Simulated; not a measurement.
# Cd3As2: the cost of one run

Computed with an electronic-structure code (DFT PBE, scalar-relativistic, plane waves, PAW, unless a step's input says otherwise).

1 further run of the same task is left out (for a known fault of the program).

## Step 1: Starting point

It takes space group Pn-3m (No. 224, cubic). The conventional cell has a = 6.463 Å, b = 6.463 Å, c = 6.463 Å, α = 90.00°, β = 90.00°, γ = 90.00°. Cd (site symmetry -42m) has 4 As at 2.80 Å as nearest neighbours. As (site symmetry -3m) is surrounded by 6 Cd at 2.80 Å.

As a file:

```
CELL_PARAMETERS angstrom
6.46286 0.00000 0.00000
0.00000 6.46286 0.00000
0.00000 0.00000 6.46286
ATOMIC_POSITIONS crystal
Cd 0.50000 0.00000 0.50000
Cd 0.50000 0.50000 0.00000
Cd 0.00000 0.50000 0.00000
Cd 0.00000 0.00000 0.50000
Cd 0.50000 0.00000 0.00000
Cd 0.00000 0.50000 0.50000
As 0.25000 0.75000 0.75000
As 0.75000 0.75000 0.25000
As 0.75000 0.25000 0.75000
As 0.25000 0.25000 0.25000
```

It goes back to an entry of the Materials Project, which need not be the stable form.

It is the result of an earlier relaxation at this level (volume 26.99 Å³/atom; gap on the mesh: none (metal)).

## Step 2: Volume × 0.97

Contents of input.yaml:

```yaml
crystal:
  lattice:
    - [6.3975706099, 0.0, 0.0]
    - [0.0, 6.3975706099, 0.0]
    - [0.0, 0.0, 6.3975706099]
  atoms:
    - { symbol: Cd, position: [0.5, 0.0, 0.5] }
    - { symbol: Cd, position: [0.5, 0.5, 0.0] }
    - { symbol: Cd, position: [0.0, 0.5, 0.0] }
    - { symbol: Cd, position: [0.0, 0.0, 0.5] }
    - { symbol: Cd, position: [0.5, 0.0, 0.0] }
    - { symbol: Cd, position: [0.0, 0.5, 0.5] }
    - { symbol: As, position: [0.25, 0.75, 0.75] }
    - { symbol: As, position: [0.75, 0.75, 0.25] }
    - { symbol: As, position: [0.75, 0.25, 0.75] }
    - { symbol: As, position: [0.25, 0.25, 0.25] }
basis:
  ecutwfc: 420
kpoints:
  mp_grid: { grid: [6, 6, 6] }
hamiltonian:
  xc: pbe
scf:
  occupations: { method: gaussian, width: 0.1 }
output:
  forces: true
  stress: true
  eigenvalues: true
```

On the command line:

```bash
$ dft run input.yaml --threads 2 --pin off --max-ram 5120MiB --backend cpu --events-out ev --progress --plain --runs-dir out
```

What time and memory should one allow on 2 threads of Arm Neoverse V1, shared host?

About 14 s, with a peak of 0.83 GiB.
